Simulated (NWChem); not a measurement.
```csv
,SMILES,formula,geometry optimised at
A,C1=C[C@H]2CC[C@@H]1C2,C7H10,PBE-D3(BJ)/def2-SVP
B,FS(F)(F)F,SF4,PBE0/def2-SVP
C,CC1(C)CC1,C5H10,PBE0/def2-SVP
D,F[Si]F,"SiF2, singlet",PBE-D3(BJ)/def2-SVP
```

Question: Rank by dipole moment, lowest first, as NWChem gives it at B3LYP/6-31+G*. Flexible species stand in one conformer each, which need not be the lowest.

Answer: C (0.12 D), A (0.38 D), B (0.99 D), D (1.63 D)
